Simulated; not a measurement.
# KH: the cost of one run

Computed with an electronic-structure code (DFT PBE, scalar-relativistic, plane waves, PAW, unless a step's input says otherwise).

1 further run of the same task is left out (it didn't finish).

## (1) The system as given

The structure is hexagonal, space group P-6m2 (No. 187). Conventional cell: a = 4.182 Å, b = 4.182 Å, c = 14.000 Å, α = 90.00°, β = 90.00°, γ = 120.00°. Around K (site symmetry -6m2) lie 3 H at 2.41 Å. H (site symmetry -6m2) is surrounded by 3 K at 2.41 Å.

Structure file:

```xyz
2
Lattice="4.1823 0.0000 0.0000 -2.0912 3.6220 0.0000 0.0000 0.0000 14.0000" Properties=species:S:1:pos:R:3 pbc="T T F"
K     0.0000    2.4147    7.0000
H     0.0000    0.0000    7.0000
```

A structure generator made this guess: species swapped into a sheet modelled on a layer of HgSb, with K on the Hg sites and H on the Sb sites. Lengths come from tabulated atomic sizes and are only a guess.

It is a sheet, periodic along a and b, with vacuum along c; volumes and pressures of the box carry no meaning, and space groups named for it are those of the box.

## (2) The guess as it stands, on a coarse mesh

Contents of input.yaml:

```yaml
crystal:
  lattice:
    - [4.18230272, 0.0, 0.0]
    - [-2.09115179, 3.62198066, 0.0]
    - [0.0, 0.0, 14.0]
  atoms:
    - { symbol: K, position: [0.33333333, 0.66666667, 0.5] }
    - { symbol: H, position: [0.0, 0.0, 0.5] }
  periodic: [true, true, false]
basis:
  ecutwfc: 420
kpoints:
  mp_grid: { grid: [6, 6, 1] }
hamiltonian:
  xc: pbe
scf:
  occupations: { method: gaussian, width: 0.1 }
  lower_state_search: "off"
output:
  forces: true
  stress: true
  eigenvalues: true
```

Launch:

```bash
$ dft run input.yaml --threads 1 --pin off --max-ram 2048MiB --backend cpu --events-out ev --progress --plain --runs-dir out
```

What time and memory should one allow on 1 thread of Arm Neoverse V2, shared host?

About 2.2 s, with a peak of 0.38 GiB.
